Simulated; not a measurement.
# Cu(CO)Me (C2H3CuO): an energy map over two coordinates

Aim: map the energy of Cu(CO)Me (C₂H₃CuO) over two coordinates, and find its wells, ridges and stiffness.

The runs use an electronic-structure code; RKS PBE-D4/def2-SVP.

## Step 1: Starting geometry

7 atoms, charge 0, spin multiplicity 1.

Atoms are counted from 1 here; the program's logs count them from 0.

Bond lengths: Cu1–C2 1.820 Å, Cu1–C4 1.919 Å, C2–O3 1.149 Å, C4–H5 1.112 Å, C4–H6 1.112 Å, C4–H7 1.112 Å. Angles: C2–Cu1–C4 179.4°, Cu1–C2–O3 179.5°, Cu1–C4–H5 111.5°, Cu1–C4–H6 111.5°, Cu1–C4–H7 111.5°, H5–C4–H6 107.3°, H5–C4–H7 107.3°, H6–C4–H7 107.4°.

As a file:

```xyz
7
C2H3CuO
Cu    0.0140   -0.0052    0.5871
C     0.0157   -0.0052    2.4074
O     0.0067   -0.0012    3.5559
C    -0.0058    0.0018   -1.3318
H    -1.0438   -0.0201   -1.7288
H     0.5269   -0.8804   -1.7481
H     0.4862    0.9103   -1.7417
```

This geometry comes from a loose relaxation at PBE in a small basis, which is not shown.

## Step 2: Geometry optimisation

input.yaml reads:

```yaml
crystal:
  periodic: [false, false, false]
  atoms:
    - { symbol: Cu, position_ang: [0.013986, -0.005164, 0.587096] }
    - { symbol: C, position_ang: [0.015694, -0.005209, 2.407369] }
    - { symbol: O, position_ang: [0.00671, -0.00121, 3.555877] }
    - { symbol: C, position_ang: [-0.005801, 0.001829, -1.331757] }
    - { symbol: H, position_ang: [-1.043766, -0.020143, -1.728751] }
    - { symbol: H, position_ang: [0.526936, -0.880404, -1.748115] }
    - { symbol: H, position_ang: [0.486231, 0.910312, -1.741709] }
basis:
  gaussian: { orbitals: def2-SVP }
hamiltonian:
  xc: pbe
  dispersion: d4
output:
  forces: true
relax:
  f_tol: 0.003
  max_steps: 120
```

Run with:

```
$ dft run input.yaml --threads 1 --pin off --max-ram 2560MiB --backend cpu --events-out ev --progress --plain --runs-dir out
```

Log (excerpt; [...] marks lines left out):

```text
Warning: RAYON_NUM_THREADS=1 ignored (pool sized by the plan → 1); use --threads N
[...]
Functional definition: PBE
[...]
1017 factors; their error is unknown
[...]
mean field -48789.62925295 eV, -1792.9858042475 hartree, gradient 3.0e-5 eV, S^2 0.000000; 0 other end points of the search recorded, 0 dependent functions left out
[...]
reference -48789.62929807 eV, -1792.9858059054 hartree; 26, 26 occupied and 62, 62 virtual orbitals, 1017 factors
relax step   1: F+E_penalty+E_count = -48789.73484905 eV  Δ(F+E_penalty+E_count) = +0.000e0 eV  max|allowed force component| = 7.483e-3 eV/Å  Δτ_max = 0.0000 Å  (29 SCF iters, accepted)
[...]
relax step   6: F+E_penalty+E_count = -48789.73488023 eV  Δ(F+E_penalty+E_count) = -7.429e-6 eV  max|allowed force component| = 3.853e-3 eV/Å  Δτ_max = 0.0014 Å  (34 SCF iters, accepted)
[...]
relax step   7: F+E_penalty+E_count = -48789.73488590 eV  Δ(F+E_penalty+E_count) = -5.667e-6 eV  max|allowed force component| = 2.561e-4 eV/Å  Δτ_max = 0.0027 Å  (34 SCF iters, accepted)
1017 factors; their error is unknown
[...]
mean field -48789.62929498 eV, -1792.9858057921 hartree, gradient 1.5e-5 eV, S^2 0.000000; 1 other end points of the search recorded, 0 dependent functions left out
[...]
reference -48789.62934009 eV, -1792.9858074498 hartree; 26, 26 occupied and 62, 62 virtual orbitals, 1017 factors
Total energy: -48789.73493101 eV, -1792.9896878444 hartree
Atom 0 at     0.003911    -0.001366     0.587186 Å, force    -0.000201     0.000085     0.000112 eV/Å
Atom 1 at     0.011851    -0.003657     2.407569 Å, force    -0.000185     0.000083    -0.000093 eV/Å
Atom 2 at     0.015777    -0.004602     3.556175 Å, force     0.000256    -0.000115    -0.000035 eV/Å
Atom 3 at    -0.006245     0.001882    -1.331898 Å, force    -0.000003    -0.000074     0.000035 eV/Å
Atom 4 at    -1.042140    -0.020872    -1.734180 Å, force     0.000037     0.000030    -0.000083 eV/Å
Atom 5 at     0.528722    -0.880925    -1.744078 Å, force     0.000068     0.000005     0.000089 eV/Å
Atom 6 at     0.488114     0.909552    -1.740763 Å, force     0.000028    -0.000014    -0.000025 eV/Å
Dipole moment:     0.002630    -0.000844     0.490980 e Å
```

Wall time 16 s (1 thread of AMD EPYC 7R13 (Zen 3), shared host); peak memory 0.14 GiB.

Relaxation path:

```csv
step,energy from step 1 (eV),largest force component (eV/Å)
1,0.0000,0.0075
2,0.0000,0.0026
3,0.0000,0.0067
4,0.0000,0.0069
5,0.0002,0.1213
6,0.0000,0.0039
7,0.0000,0.0003
```

Close pairs (by a distance rule), those that changed most:

```csv
bond,before (Å),after (Å),change (Å)
Cu1–C4,1.919,1.919,+0.000
Cu1–C2,1.820,1.820,+0.000
C2–O3,1.149,1.149,+0.000
C4–H7,1.112,1.111,-0.000
C4–H6,1.112,1.111,-0.000
C4–H5,1.112,1.111,-0.000
```

## Step 3: The grid

- angle C2–Cu1–C4 (carried through 180): 15 values from 140.0 to 220.0 °
- change of the bonds Cu1–C2, Cu1–C4, all alike: 15 values from −0.206 to 0.318 Å

Nothing else is relaxed (all other coordinates rigid). Energies count from the relaxed molecule at the same level. Points are written as (first, second).

Below, 3 of the grid's runs; all are launched alike.

## Step 4: Grid point (180.0°, 0.019 Å)

input.yaml reads:

```yaml
crystal:
  periodic: [false, false, false]
  atoms:
    - { symbol: Cu, position_ang: [0.003911, -0.001366, 0.587186] }
    - { symbol: C, position_ang: [0.011934, -0.004626, 2.426568] }
    - { symbol: O, position_ang: [0.015859, -0.00616, 3.575172] }
    - { symbol: C, position_ang: [-0.006346, 0.000919, -1.3509] }
    - { symbol: H, position_ang: [-1.042241, -0.022044, -1.75317] }
    - { symbol: H, position_ang: [0.528624, -0.882098, -1.762625] }
    - { symbol: H, position_ang: [0.488011, 0.90838, -1.760231] }
basis:
  gaussian: { orbitals: def2-SVP }
hamiltonian:
  xc: pbe
  dispersion: d4
output:
  forces: true
```

Run with:

```
$ dft run input.yaml --threads 1 --pin off --max-ram 2560MiB --backend cpu --events-out ev --progress --plain --runs-dir out
```

Log (excerpt; [...] marks lines left out):

```text
Warning: RAYON_NUM_THREADS=1 ignored (pool sized by the plan → 1); use --threads N
[...]
[... 1 set-up line as earlier in the session ...]
[...]
1017 factors; their error is unknown
[...]
mean field -48789.62485061 eV, -1792.9856424645 hartree, gradient 3.2e-5 eV, S^2 0.000000; 0 other end points of the search recorded, 0 dependent functions left out
[...]
reference -48789.62489599 eV, -1792.9856441320 hartree; 26, 26 occupied and 62, 62 virtual orbitals, 1017 factors
Total energy: -48789.72993716 eV, -1792.9895043240 hartree
Atom 0 at     0.003911    -0.001366     0.587186 Å, force    -0.000529    -0.002316    -0.014166 eV/Å
Atom 1 at     0.011934    -0.004626     2.426568 Å, force    -0.001118     0.002671    -0.215233 eV/Å
Atom 2 at     0.015859    -0.006160     3.575172 Å, force     0.000108    -0.000920    -0.036075 eV/Å
Atom 3 at    -0.006346     0.000919    -1.350900 Å, force     0.001164     0.000571     0.219759 eV/Å
Atom 4 at    -1.042241    -0.022044    -1.753170 Å, force    -0.000176     0.000031     0.015174 eV/Å
Atom 5 at     0.528624    -0.882098    -1.762625 Å, force     0.000317    -0.000262     0.015514 eV/Å
Atom 6 at     0.488011     0.908380    -1.760231 Å, force     0.000234     0.000225     0.015027 eV/Å
Dipole moment:     0.002694    -0.000627     0.504366 e Å
```

Run time: 1.9 s. Hardware: 1 thread of AMD EPYC 7R13 (Zen 3), shared host; peak memory 0.13 GiB.

Energy on the map's scale: 0.48 kJ/mol.

## Step 5: Grid point (214.3°, −0.093 Å)

input.yaml reads:

```yaml
crystal:
  periodic: [false, false, false]
  atoms:
    - { symbol: Cu, position_ang: [0.003911, -0.001366, 0.587186] }
    - { symbol: C, position_ang: [0.011107, -0.513657, 2.23686] }
    - { symbol: O, position_ang: [0.014807, -0.853818, 3.333941] }
    - { symbol: C, position_ang: [-0.005402, -0.537782, -1.158341] }
    - { symbol: H, position_ang: [-1.041188, -0.679675, -1.535753] }
    - { symbol: H, position_ang: [0.530783, -1.502255, -1.291487] }
    - { symbol: H, position_ang: [0.487867, 0.209265, -1.817152] }
basis:
  gaussian: { orbitals: def2-SVP }
hamiltonian:
  xc: pbe
  dispersion: d4
output:
  forces: true
```

Run with:

```
$ dft run input.yaml --threads 1 --pin off --max-ram 2560MiB --backend cpu --events-out ev --progress --plain --runs-dir out
```

Log (excerpt; [...] marks lines left out):

```text
Warning: RAYON_NUM_THREADS=1 ignored (pool sized by the plan → 1); use --threads N
[...]
[... 1 set-up line as earlier in the session ...]
[...]
1017 factors; their error is unknown
[...]
mean field -48789.18851691 eV, -1792.9696074967 hartree, gradient 1.8e-5 eV, S^2 0.000000; 0 other end points of the search recorded, 0 dependent functions left out
[...]
reference -48789.18855880 eV, -1792.9696090359 hartree; 26, 26 occupied and 62, 62 virtual orbitals, 1017 factors
Total energy: -48789.29918690 eV, -1792.9736745439 hartree
Atom 0 at     0.003911    -0.001366     0.587186 Å, force    -0.007438    -0.422987     0.007660 eV/Å
Atom 1 at     0.011107    -0.513657     2.236860 Å, force     0.011437     1.048255     1.656370 eV/Å
Atom 2 at     0.014807    -0.853818     3.333941 Å, force    -0.000902    -0.693292     0.341062 eV/Å
Atom 3 at    -0.005402    -0.537782    -1.158341 Å, force     0.012832     0.122685    -1.745601 eV/Å
Atom 4 at    -1.041188    -0.679675    -1.535753 Å, force    -0.011003    -0.006401    -0.081610 eV/Å
Atom 5 at     0.530783    -1.502255    -1.291487 Å, force     0.007008     0.006442     0.041567 eV/Å
Atom 6 at     0.487867     0.209265    -1.817152 Å, force    -0.011935    -0.054701    -0.219449 eV/Å
Dipole moment:     0.000630     0.152101     0.345735 e Å
```

Wall time 2.1 s (1 thread of AMD EPYC 7R13 (Zen 3), shared host); peak memory 0.14 GiB.

That is 42 kJ/mol from the zero.

## Step 6: The run at (214.3°, 0.318 Å)

input.yaml reads:

```yaml
crystal:
  periodic: [false, false, false]
  atoms:
    - { symbol: Cu, position_ang: [0.003911, -0.001366, 0.587186] }
    - { symbol: C, position_ang: [0.012819, -0.635546, 2.629366] }
    - { symbol: O, position_ang: [0.016519, -0.975707, 3.726447] }
    - { symbol: C, position_ang: [-0.007498, -0.658512, -1.551203] }
    - { symbol: H, position_ang: [-1.043284, -0.800405, -1.928615] }
    - { symbol: H, position_ang: [0.528687, -1.622985, -1.68435] }
    - { symbol: H, position_ang: [0.485771, 0.088535, -2.210014] }
basis:
  gaussian: { orbitals: def2-SVP }
hamiltonian:
  xc: pbe
  dispersion: d4
output:
  forces: true
```

Run with:

```
$ dft run input.yaml --threads 1 --pin off --max-ram 2560MiB --backend cpu --events-out ev --progress --plain --runs-dir out
```

Log (excerpt; [...] marks lines left out):

```text
Warning: RAYON_NUM_THREADS=1 ignored (pool sized by the plan → 1); use --threads N
[...]
[... 1 set-up line as earlier in the session ...]
[...]
1017 factors; their error is unknown
[...]
mean field -48788.60006304 eV, -1792.9479822158 hartree, gradient 8.1e-6 eV, S^2 0.000000; 0 other end points of the search recorded, 0 dependent functions left out
[...]
reference -48788.60010827 eV, -1792.9479838781 hartree; 26, 26 occupied and 62, 62 virtual orbitals, 1017 factors
Total energy: -48788.70154010 eV, -1792.9517114290 hartree
Atom 0 at     0.003911    -0.001366     0.587186 Å, force    -0.004258    -1.843733    -0.487474 eV/Å
Atom 1 at     0.012819    -0.635546     2.629366 Å, force    -0.004360     1.089243    -1.092995 eV/Å
Atom 2 at     0.016519    -0.975707     3.726447 Å, force    -0.001860    -0.188833    -0.374538 eV/Å
Atom 3 at    -0.007498    -0.658512    -1.551203 Å, force     0.010964     0.772256     1.293686 eV/Å
Atom 4 at    -1.043284    -0.800405    -1.928615 Å, force    -0.023478     0.075995     0.216022 eV/Å
Atom 5 at     0.528687    -1.622985    -1.684350 Å, force     0.029899     0.053236     0.306309 eV/Å
Atom 6 at     0.485771     0.088535    -2.210014 Å, force    -0.006908     0.041836     0.138990 eV/Å
Dipole moment:     0.002872     0.137204     0.596188 e Å
```

Wall time 1.9 s (1 thread of AMD EPYC 7R13 (Zen 3), shared host); peak memory 0.13 GiB.

That is 100 kJ/mol from the zero.

## Step 7: Energy over the grid

225 points were computed. Energies in kJ/mol, from the relaxed molecule at the same level:

```tsv
change of the bonds Cu1–C2, Cu1–C4, all alike (Å) ↓, angle C2–Cu1–C4 (carried through 180) (°) →	140.0	145.7	151.4	157.1	162.9	168.6	174.3	180.0	185.7	191.4	197.1	202.9	208.6	214.3	220.0
0.318	105	100	95	90	87	85	83	83	83	85	87	90	95	100	106
0.280	92	86	81	76	73	70	69	68	69	70	73	76	81	86	92
0.243	80	73	67	63	59	56	55	54	55	56	59	63	68	73	80
0.206	68	61	55	50	46	44	42	41	42	44	46	50	55	61	68
0.168	57	50	44	39	34	32	30	29	30	32	35	39	44	50	57
0.131	48	41	34	29	24	21	20	19	20	21	24	29	34	41	48
0.093	41	33	26	20	16	13	11	10	11	13	16	20	26	33	41
0.056	36	28	20	15	10	7	5	4	5	7	10	15	21	28	36
0.019	34	25	18	12	7	3	1	0	1	3	7	12	18	25	34
−0.019	35	26	18	12	7	3	1	1	1	3	7	12	19	26	36
−0.056	41	32	23	17	11	8	6	5	6	8	11	17	24	32	41
−0.093	52	42	33	26	21	17	15	14	15	17	21	27	34	42	52
−0.131	69	59	50	43	37	33	31	30	31	33	37	43	50	59	69
−0.168	94	83	74	66	60	56	54	53	54	56	61	66	74	83	94
−0.206	128	117	107	100	94	90	87	86	87	90	94	100	107	117	128
```

On the same grid, largest force on an atom (eV/Å):

| change of the bonds Cu1–C2, Cu1–C4, all alike (Å) ↓, angle C2–Cu1–C4 (carried through 180) (°) → | 140.0 | 145.7 | 151.4 | 157.1 | 162.9 | 168.6 | 174.3 | 180.0 | 185.7 | 191.4 | 197.1 | 202.9 | 208.6 | 214.3 | 220.0 |
| --- | --- | --- | --- | --- | --- | --- | --- | --- | --- | --- | --- | --- | --- | --- | --- |
| 0.318 | 2.13 | 1.90 | 1.65 | 1.55 | 1.56 | 1.57 | 1.58 | 1.58 | 1.58 | 1.57 | 1.56 | 1.55 | 1.65 | 1.91 | 2.14 |
| 0.280 | 2.13 | 1.90 | 1.64 | 1.52 | 1.53 | 1.54 | 1.55 | 1.55 | 1.55 | 1.54 | 1.53 | 1.52 | 1.64 | 1.90 | 2.14 |
| 0.243 | 2.12 | 1.88 | 1.62 | 1.48 | 1.48 | 1.49 | 1.50 | 1.50 | 1.50 | 1.49 | 1.48 | 1.48 | 1.63 | 1.89 | 2.12 |
| 0.206 | 2.08 | 1.85 | 1.60 | 1.46 | 1.40 | 1.40 | 1.41 | 1.41 | 1.41 | 1.40 | 1.40 | 1.46 | 1.60 | 1.86 | 2.09 |
| 0.168 | 2.02 | 1.80 | 1.55 | 1.39 | 1.31 | 1.28 | 1.28 | 1.28 | 1.28 | 1.28 | 1.31 | 1.40 | 1.56 | 1.81 | 2.03 |
| 0.131 | 1.94 | 1.73 | 1.49 | 1.30 | 1.20 | 1.11 | 1.11 | 1.11 | 1.11 | 1.11 | 1.20 | 1.30 | 1.49 | 1.73 | 1.94 |
| 0.093 | 1.82 | 1.63 | 1.40 | 1.17 | 1.04 | 0.93 | 0.88 | 0.88 | 0.88 | 0.93 | 1.04 | 1.17 | 1.41 | 1.63 | 1.82 |
| 0.056 | 1.66 | 1.49 | 1.29 | 1.06 | 0.86 | 0.71 | 0.60 | 0.58 | 0.61 | 0.71 | 0.86 | 1.06 | 1.29 | 1.49 | 1.66 |
| 0.019 | 1.45 | 1.31 | 1.14 | 0.94 | 0.72 | 0.49 | 0.31 | 0.22 | 0.31 | 0.49 | 0.72 | 0.94 | 1.14 | 1.31 | 1.46 |
| −0.019 | 1.50 | 1.30 | 1.10 | 0.90 | 0.69 | 0.50 | 0.33 | 0.24 | 0.33 | 0.50 | 0.70 | 0.91 | 1.11 | 1.31 | 1.50 |
| −0.056 | 1.70 | 1.51 | 1.33 | 1.17 | 1.02 | 0.91 | 0.83 | 0.81 | 0.83 | 0.91 | 1.03 | 1.17 | 1.34 | 1.52 | 1.70 |
| −0.093 | 2.11 | 1.96 | 1.82 | 1.71 | 1.62 | 1.56 | 1.52 | 1.51 | 1.53 | 1.56 | 1.62 | 1.71 | 1.82 | 1.96 | 2.12 |
| −0.131 | 2.79 | 2.67 | 2.58 | 2.51 | 2.46 | 2.44 | 2.42 | 2.42 | 2.42 | 2.44 | 2.46 | 2.51 | 2.58 | 2.67 | 2.80 |
| −0.168 | 3.72 | 3.63 | 3.57 | 3.53 | 3.52 | 3.51 | 3.52 | 3.52 | 3.52 | 3.51 | 3.52 | 3.53 | 3.57 | 3.63 | 3.72 |
| −0.206 | 4.96 | 4.91 | 4.87 | 4.87 | 4.88 | 4.89 | 4.91 | 4.91 | 4.91 | 4.89 | 4.88 | 4.87 | 4.88 | 4.91 | 4.97 |

## Step 8: Results

```
                       quantity                                                                              value
                   lowest point                                                     (180.0°, 0.019 Å), 0.48 kJ/mol
         highest computed point                                    (220.0°, −0.206 Å), 128 kJ/mol above the lowest
largest force on an atom (eV/Å)  0.22 at (180.0°, 0.019 Å) to 4.97 at (220.0°, −0.206 Å); 0.22 at the lowest point
        time for the whole task                                                   8.9 min on 1 thread, shared host
```

In words: The lowest computed point is at (180.0°, 0.019 Å), 0.48 kJ/mol from the relaxed molecule at the same level. The grid is coarse, so the lowest point of the scanned range may lie between grid points; coordinates that were held can hide deeper minima. The grid shows no other well, apart from its symmetry copies. The highest computed point, (220.0°, −0.206 Å), lies 128 kJ/mol above the lowest. Round the minimum the two coordinates are nearly uncoupled.
